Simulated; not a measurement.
# Ca2Mn: a trial structure relaxed, part 2 of 2

Aim: relax Ca2Mn from this start, cubic Laves (C15) type (Fd-3m, No. 227), and see where it ends.

DFT PBE, scalar-relativistic, plane waves, PAW. The steps go on from the part before.

## (4) Full relaxation

Contents of input.yaml:

```yaml
crystal:
  lattice:
    - [0.0, 4.6637640071, 4.6637640071]
    - [4.6637640071, 0.0, 4.6637640071]
    - [4.6637640071, 4.6637640071, 0.0]
  atoms:
    - { symbol: Ca, position: [0.125, 0.125, 0.125] }
    - { symbol: Ca, position: [0.625, 0.125, 0.125] }
    - { symbol: Ca, position: [0.125, 0.125, 0.625] }
    - { symbol: Ca, position: [0.125, 0.625, 0.125] }
    - { symbol: Mn, position: [0.5, 0.5, 0.5], spin: 5.14 }
    - { symbol: Mn, position: [0.75, 0.75, 0.75], spin: 5.14 }
basis:
  ecutwfc: 420
kpoints:
  mp_grid: { grid: [8, 8, 8] }
hamiltonian:
  xc: pbe
scf:
  occupations: { method: gaussian, width: 0.1 }
output:
  forces: true
  stress: true
  eigenvalues: true
  populations: true
magnetization:
  spin_polarized: true
relax:
  adjacent_minimum: "off"
  f_tol: 0.01
  max_steps: 80
  cell: { stress_tol: 0.05 }
```

The run is started by

```console
dft run input.yaml --threads 1 --pin off --max-ram 2560MiB --backend cpu --events-out ev --progress --plain --runs-dir out
```

Log:

```text
Warning: where an SCF of this run starts from atoms to list the orders of its open shells, Mn (sites 4, 5, from 0) starts with 5.00 μB on its 3d shell, in the place of the 5.14 μB that the deck gives it: its open shells can hold no more by Hund's first rule. To start from spheres of the given moment, type scf.initial_density.shell_occupations: []
Warning: RAYON_NUM_THREADS=1 ignored (pool sized by the plan → 1); use --threads N
Engine: dft, aarch64-unknown-linux-gnu
Pseudopotentials: kind: paw
Pseudopotential: Ca, paw, valence charge 10, recommended cutoff 420 eV (normal), Ca.paw
Pseudopotential: Mn, paw, valence charge 15, recommended cutoff 420 eV (normal), Mn.paw
Functional definition: PBE
  parameter kappa = 0.804
  parameter beta = 0.06672455060314922
  exchange = pbe_x(kappa = kappa, mu = beta*pi^2/3)
  correlation = pbe_c(beta = beta)
Crystal: 6 atoms, lattice volume = 202.880 Å³
Basis set: ecut = 420 eV, 3839 PW (Γ), exchange–correlation on 90×90×90 points (8 copies of the dense FFT grid, shifted against one another)
Bands: 49, of which v1, the nominal top of the filled ones, is band 35 counted from 1 (34 counted from 0)
Symmetry: 48 space group operations
Space group: Fd-3m (ITA 227), of the structure as read, at distance tolerance 5.9e-5 Å
Magnetic group: BNS 227.128 (UNI 1630), of the structure as read, at distance tolerance 5.9e-5 Å
k-points: 29 of 512
Non-local potential: Ca, projectors of the file, l = 0: 3, l = 1: 2, l = 2: 2
Non-local potential: Mn, projectors of the file, l = 0: 3, l = 1: 2, l = 2: 3, l = 3: 1
PAW form: soft (Blöchl's): semilocal exchange-correlation on the pseudo side does not see the compensation charge
PAW one-centre angular grid: Ca, 110 points (default); XC on 64 Gauss nodes
PAW one-centre angular grid: Mn, 590 points (default); XC on 64 Gauss nodes
Initial density: superposition of atomic densities (chi_scale 0.1, normalization cell)
Starting moments: Σ|m| = 10.28 μB on 2 of 6 sites
Initial wavefunctions: pseudopotential atomic-orbital guess
Functional: x = pbe(κ = 0.804, μ = 0.2195149727645171), c = pbe(β = 0.06672455060314922)
SCF iter   1: F=—  HF=-15059.974259 eV  |F-HF|=—  |Δ(HF+E_count)|=         —  Δρ=1.13e-2 (↑1.13e-2 ↓1.12e-2)  dr2=3.22e0  dr2_m=1.25e-2  M=9.933 μB ∫|m|=10.137 μB  β_m=0.30  ethr=3.10e-3  ⟨swp⟩=11.6  Hψ=14046  notcnv=0
Mixer restart at iter 1: flushing history
preconditioner: auto → Kerker (q_TF=auto, 2.285 Å⁻¹)  [metal: Δε(μ)=0.003 eV  Ē_g=3.525 eV  σ=0.100 eV  W_gap=0.01  n_scr=50 (ndim 8)  ℏωp=12.2 eV  f_vac=0.000  D(μ)=7.21/eV (n_scr^D=58)]
spin=Collinear: Kerker preconditioning applied to the charge; magnetization (m = ρ↑ − ρ↓) channel mixes plain (no charge-response kernel on spin).
SCF iter   2: F=—  HF=-15059.712953 eV  |F-HF|=—  |Δ(HF+E_count)|=   2.61e-1  Δρ=8.64e-3 (↑8.36e-3 ↓8.64e-3)  dr2=1.69e0  dr2_m=1.75e-2  M=9.848 μB ∫|m|=10.131 μB  β_m=0.65  ethr=3.10e-3  ⟨swp⟩=2.0  Hψ=3827  notcnv=0  defer=195
SCF iter   3: F=—  HF=-15059.618072 eV  |F-HF|=—  |Δ(HF+E_count)|=   9.49e-2  Δρ=6.72e-3 (↑2.02e-3 ↓6.72e-3)  dr2=1.32e-1  dr2_m=2.98e-2  M=9.205 μB ∫|m|=10.012 μB  β_m=0.82  ethr=2.42e-3  ⟨swp⟩=2.6  Hψ=4083  notcnv=0  defer=201
SCF iter   4: F=—  HF=-15059.701395 eV  |F-HF|=—  |Δ(HF+E_count)|=         —  Δρ=6.01e-3 (↑6.01e-3 ↓9.62e-4)  dr2=4.28e-2  dr2_m=1.64e-2  M=9.075 μB ∫|m|=10.025 μB  β_m=0.82  ethr=1.89e-4  ⟨swp⟩=2.9  Hψ=5993  notcnv=0  defer=215
Mixer restart at iter 4: flushing history
SCF iter   5: F=—  HF=-15059.696596 eV  |F-HF|=—  |Δ(HF+E_count)|=   4.80e-3  Δρ=3.97e-3 (↑3.97e-3 ↓3.49e-3)  dr2=1.09e-1  dr2_m=6.95e-4  M=8.980 μB ∫|m|=9.995 μB  β_m=0.64  ethr=6.11e-5  ⟨swp⟩=2.3  Hψ=5588  notcnv=0  defer=218
SCF iter   6: F=—  HF=-15059.679106 eV  |F-HF|=—  |Δ(HF+E_count)|=   1.75e-2  Δρ=5.43e-4 (↑5.43e-4 ↓5.13e-4)  dr2=2.24e-3  dr2_m=3.72e-4  M=9.024 μB ∫|m|=10.036 μB  β_m=0.80  ethr=6.11e-5  ⟨swp⟩=2.1  Hψ=5696  notcnv=0  defer=216
SCF iter   7: F=—  HF=-15059.679347 eV  |F-HF|=—  |Δ(HF+E_count)|=   2.41e-4  Δρ=2.36e-4 (↑1.72e-4 ↓2.36e-4)  dr2=1.92e-4  dr2_m=4.01e-5  M=9.033 μB ∫|m|=10.067 μB  β_m=0.90  ethr=3.21e-6  ⟨swp⟩=2.0  Hψ=3324  notcnv=0  defer=216
SCF iter   8: F=—  HF=-15059.679574 eV  |F-HF|=—  |Δ(HF+E_count)|=   2.26e-4  Δρ=7.45e-5 (↑7.45e-5 ↓6.06e-5)  dr2=1.84e-5  dr2_m=6.00e-6  M=9.044 μB ∫|m|=10.082 μB  β_m=0.95  ethr=2.74e-7  ⟨swp⟩=2.0  Hψ=3889  notcnv=0  defer=216
SCF iter   9: F=—  HF=-15059.679621 eV  |F-HF|=—  |Δ(HF+E_count)|=   4.76e-5  Δρ=7.45e-5 (↑3.98e-5 ↓7.45e-5)  dr2=2.62e-5  dr2_m=2.47e-6  M=9.050 μB ∫|m|=10.088 μB  β_m=0.95  ethr=2.63e-8  ⟨swp⟩=2.1  Hψ=4987  notcnv=0  defer=216
SCF iter  10: F=—  HF=-15059.679639 eV  |F-HF|=—  |Δ(HF+E_count)|=   1.80e-5  Δρ=2.19e-5 (↑2.19e-5 ↓2.05e-5)  dr2=1.55e-6  dr2_m=7.03e-7  M=9.057 μB ∫|m|=10.093 μB  β_m=0.98  ethr=2.63e-8  ⟨swp⟩=2.0  Hψ=4145  notcnv=0  defer=216
SCF iter  11: F=—  HF=-15059.679645 eV  |F-HF|=—  |Δ(HF+E_count)|=   5.47e-6  Δρ=1.79e-5 (↑1.79e-5 ↓1.79e-5)  dr2=2.08e-6  dr2_m=2.62e-7  M=9.062 μB ∫|m|=10.094 μB  β_m=0.98  ethr=2.22e-9  ⟨swp⟩=2.1  Hψ=4283  notcnv=0  defer=216
SCF iter  12: F=—  HF=-15059.679647 eV  |F-HF|=—  |Δ(HF+E_count)|=   2.76e-6  Δρ=5.47e-6 (↑2.38e-6 ↓5.47e-6)  dr2=1.07e-7  dr2_m=1.56e-8  M=9.067 μB ∫|m|=10.096 μB  β_m=0.99  ethr=2.22e-9  ⟨swp⟩=2.5  Hψ=4887  notcnv=0  defer=216
SCF iter  13: F=-15059.679648 eV  HF=-15059.679648 eV  |F-HF|=2.04e-9  |Δ(HF+E_count)|=   9.40e-8  Δρ=8.12e-7 (↑6.89e-7 ↓8.12e-7)  dr2=2.25e-9  dr2_m=6.82e-10  M=9.068 μB ∫|m|=10.096 μB  ethr=1.43e-10  ⟨swp⟩=10.0  Hψ=12360  notcnv=0
SCF 1 converged in 13 iterations: F = -15059.679648 eV  dr2 = 2.25e-9
relax step   1: F+E_penalty+E_count = -15059.67964755 eV  Δ(F+E_penalty+E_count) = +0.000e0 eV  max|allowed force component| = 1.253e-18 eV/Å  Δτ_max = 0.0000 Å  P = +0.175 GPa  Ω = 202.880 Å³  (13 SCF iters, dr2 threshold 1.00e-7 eV, accepted)
[... 17 lines left out ...]
relax step   2: F+E_penalty+E_count = -15059.68040350 eV  Δ(F+E_penalty+E_count) = -7.560e-4 eV  max|allowed force component| = 7.324e-18 eV/Å  Δτ_max = 0.0000 Å  P = +0.107 GPa  Ω = 203.846 Å³  energy of the carried Pulay correction = -9.270e-5 eV  (8 SCF iters, dr2 threshold 7.63e-8 eV, accepted)
[... 15 lines left out ...]
relax step   3: F+E_penalty+E_count = -15059.68077852 eV  Δ(F+E_penalty+E_count) = -3.750e-4 eV  max|allowed force component| = 5.590e-18 eV/Å  Δτ_max = 0.0000 Å  P = +0.002 GPa  Ω = 205.387 Å³  energy of the carried Pulay correction = -2.396e-4 eV  (9 SCF iters, dr2 threshold 2.85e-8 eV, accepted)
[... 15 lines left out ...]
relax step   4: F+E_penalty+E_count = -15059.68101577 eV  Δ(F+E_penalty+E_count) = -2.373e-4 eV  max|allowed force component| = 7.324e-18 eV/Å  Δτ_max = 0.0000 Å  P = +0.002 GPa  Ω = 205.387 Å³  stress off target by 1.97e-3 GPa  SCF on the basis re-selected at this cell (its energy is not comparable with the rows above)  (9 SCF iters)
basis re-selected at this cell: Δ(F+E_penalty+E_count) = -2.373e-4 eV, ΔP = -0.000 GPa vs the last step (what re-selecting the basis moved, of the pressure what is left beyond the Pulay correction that the steps carried, after the strain that the cell walked since its last selection, with what the two solves' SCF thresholds leave and, on support functions, any second-order correction that the steps lacked; it is no measure of the basis error at this ecutwfc). This SCF's stress stands 1.97e-3 GPa from its target on what of the cell is left free (relax.cell.stress_tol is 5.00e-2 GPa) and its largest allowed force component is 7.32e-18 eV/Å (relax.f_tol is 1.00e-2 eV/Å): within both
an SCF from antiferromagnetic starting moments (0.00, 0.00, 0.00, 0.00, -5.14, 5.14 Bohr magnetons, atom by atom) was not made, so that it is not known whether that order lies lower: the deck asks for what bars it, or types moments that do (magnetization.spin_polarized, in the input reference, names some of the keys), or the run goes by scf.lower_state_search: light, the default, which as a rule tries one only behind a close that has lost an order of both signs, or on which an open d or half-filled 4f shell of a PAW file has lost a moment that was set nearer to Hund's than to what is left; or, under a Hubbard U, one that names an f shell that the input leaves bare beside given moments, or a larger moment for a shell of low spin that is given one. standard, with a start from the atoms, tries one behind each close (in a relaxation, ahead of its steps or at their end). To set out from that order, type those moments (crystal.atoms[].spin; where shells were raised to Hund's moment, beside crystal.symmetry.detect: false) under scf.lower_state_search: light. The bands of the close that named these starting moments, or of the one ahead of a search that led to it (under cold or Methfessel-Paxton smearing those of the Gaussian ahead of it) read a cost of +9.56 meV for the turn to them, carried on from a small turn (+9.56 by the pairs of d shells alone)
SCF converged after 9 iterations
Magnetization: 9.1196 μB (39.5598 up, 30.4402 down)
Absolute magnetization: 10.1360 μB (∫|ρ↑−ρ↓|, with the PAW one-centre terms)
Spin contamination: 0.6759 ħ² per cell (⟨S²⟩ above its minimum at these occupations)
Per-site moments (μB) at R_I (Å): [(-0.02421328897030366, 1.3659139005110241), (-0.02421328897030357, 1.3659139005110241), (-0.024213288970303688, 1.3659139005110241), (-0.02421328897030412, 1.3659139005110241), (4.664586968386226, 1.6016760213797003), (4.664586968386229, 1.6016760213796999)]
Free energy (F): -15059.681016 eV
Harris-Foulkes:  -15059.681016 eV  (|F-HF|=7.28e-12)
Internal energy: -15059.633910 eV  (E = F + TS)
E sigma→0 (E₀):  -15059.657463 eV
Entropy (-TS):   -0.047106 eV (-7.851 meV/atom)
Fermi energy:    6.012342 eV
--- Per-component energies (eV) ---
  E_band       = -1411.537870
  E_kinetic    = 1698.947099
  E_local      = -8684.111313  (includes V_loc(G=0)·N_el)
  E_nonlocal   = 761.362253
  E_hartree    = 3322.765939
  E_xc         = -762.916525
  E_vxc        = -957.681374  (∫ρ·V_xc dr)
  E_paw        = -6046.563065  (= ΣΔE_a)
  E_vpaw       = -875.586320  (= ΣTr[D̂ρ^β])
  E_aug_tail   = -0.000046  (compensation charges beyond the density's cutoff)
  E_ewald      = -5349.118251
  E_smearing   = -0.047106  (= −TS)
  E_closure    = -0.000000  (closes the sum)
  Σ components = -15059.681016   (vs F -15059.681016, Δ=0.00e0)
--- Forces (eV/Å), atoms counted from 1 ---
  atom   1  Ca     0.00000000     0.00000000     0.00000000
  atom   2  Ca    -0.00000000    -0.00000000     0.00000000
  atom   3  Ca     0.00000000    -0.00000000    -0.00000000
  atom   4  Ca    -0.00000000     0.00000000    -0.00000000
  atom   5  Mn     0.00000000    -0.00000000    -0.00000000
  atom   6  Mn    -0.00000000     0.00000000     0.00000000
  max |Σ_I F_I| component: 1.73e-18 eV/Å
--- Stress (GPa, compression-positive) ---
        0.001966      -0.000000      -0.000000
       -0.000000       0.001966      -0.000000
       -0.000000      -0.000000       0.001966
  P = ⅓ Tr σ = 0.0020 GPa (0.020 kbar)
--- Band table (eV; the first three rows and the last of 58) ---
  k-point 0 ↑: bands = ["-76.2325", "-76.2325", "-44.9629", "-44.9629", "-44.9629", "-44.9624", "-44.9624", "-44.9624", "-35.6895", "-35.6144", "-35.6144", "-35.6144", "-17.1092", "-16.8100", "-16.8100", "-16.8100", "-16.7206", "-16.7206", "-16.5262", "-16.5262", "-16.5262", "-16.4827", "-16.4827", "-16.4827", "1.2891", "2.6588", "2.6588", "2.6835", "2.6835", "2.6835", "2.8014", "2.8014", "2.8014", "2.8359", "2.8359", "4.3262", "5.7571", "5.7796", "5.7796", "5.7796", "6.2710", "6.2710", "6.2710", "7.0813", "7.0813", "7.0813", "7.7169", "7.7169", "7.9097"]
[... 3 lines left out ...]
--- Relaxed structure (3 steps of the walk, 3 accepted, 1 SCFs on fresh bases) ---
  F+E_penalty+E_count = -15059.68101577 eV   max|allowed force component| = 7.324e-18 eV/Å   (the final SCF, on the basis selected at the relaxed cell)
  cell:  # Å, volume = 205.3871 Å³
    - [7.364404891294406e-36, 4.682894456088788, 4.682894456088788]
    - [4.682894456088788, -8.757670681539296e-35, 4.682894456088788]
    - [4.682894456088788, 4.682894456088788, -1.7256592002033111e-34]
  atoms:
    - { symbol: Ca, position: [0.125, 0.125, 0.125] }
    - { symbol: Ca, position: [0.6249999999999999, 0.125, 0.125] }
    - { symbol: Ca, position: [0.125, 0.125, 0.6249999999999999] }
    - { symbol: Ca, position: [0.125, 0.6249999999999999, 0.125] }
    - { symbol: Mn, position: [0.5, 0.5, 0.5] }
    - { symbol: Mn, position: [0.7499999999999999, 0.7499999999999999, 0.7499999999999999] }
--- Löwdin populations: 6 sites ---
  site symbol       q [e]    m [muB]
     0     Ca      9.3333    -0.0807
     1     Ca      9.3333    -0.0807
     2     Ca      9.3333    -0.0807
     3     Ca      9.3333    -0.0807
     4     Mn     14.8164     4.6930
     5     Mn     14.8164     4.6930
  spilling = 0.043341 (of n_electrons = 70.000000)
```

Wall time 3.2 min (1 thread of Arm Neoverse V1, shared host); peak memory 0.72 GiB.

Relaxation path:

| step | E - E(step 1) (eV/cell) | largest force component (eV/Å) | pressure (GPa) | volume (Å³) |
| --- | --- | --- | --- | --- |
| 1 | 0.0000 | 0.0000 | 0.17 | 202.88 |
| 2 | -0.0008 | 0.0000 | 0.11 | 203.85 |
| 3 | -0.0011 | 0.0000 | 0.00 | 205.39 |
| 4 | -0.0014 | 0.0000 | 0.00 | 205.39 |

Step 1 is the start. Step 4 repeats the geometry before it on a plane-wave basis chosen anew for that cell, so its energy need not be comparable with the rows above.

Lengths and angles in the start's conventional setting:

|  | before | after | change |
| --- | --- | --- | --- |
| a (Å) | 9.328 | 9.366 | +0.4 % |
| b (Å) | 9.328 | 9.366 | +0.4 % |
| c (Å) | 9.328 | 9.366 | +0.4 % |
| volume (Å³/atom) | 33.81 | 34.23 | +1.2 % |
| shortest distance (Å) | 3.298 | 3.311 | +0.4 % |
| space group (0.01 Å) | Fd-3m | Fd-3m | same |

The run keeps the 48 symmetry operations of the start, so it could not have lowered the symmetry.

Site by site:

```tsv
atom	moment in the atom's sphere (μB)	Löwdin electrons
Ca1	-0.02	9.33
Ca2	-0.02	9.33
Ca3	-0.02	9.33
Ca4	-0.02	9.33
Mn5	4.66	14.82
Mn6	4.66	14.82
```

The Löwdin counts miss 3.03 of the 70 electrons, which the atomic orbitals do not span, so they are no charges.

## (5) Results

What follows sums up all 2 parts. Changes of volume or cell count from the first structure of part 1.

Formation energies count from the elements, computed with the same settings in runs not shown here.

| quantity | value |
| --- | --- |
| cell (conventional) | a = 9.366 Å, b = 9.366 Å, c = 9.366 Å, α = 90.00°, β = 90.00°, γ = 90.00° |
| space group | Fd-3m (No. 227) |
| volume | 34.23 Å³/atom |
| gap on the mesh | none (metal) |
| formation energy from the elements | +0.918 eV/atom |
| largest moment | 4.66 μB |

In words: The space group stayed Fd-3m, and from the first guess the volume went from 23.35 to 34.23 Å³/atom. The formation energy of +0.92 eV/atom is positive, so the elements lie lower than this structure; another structure of the compound can lie lower.
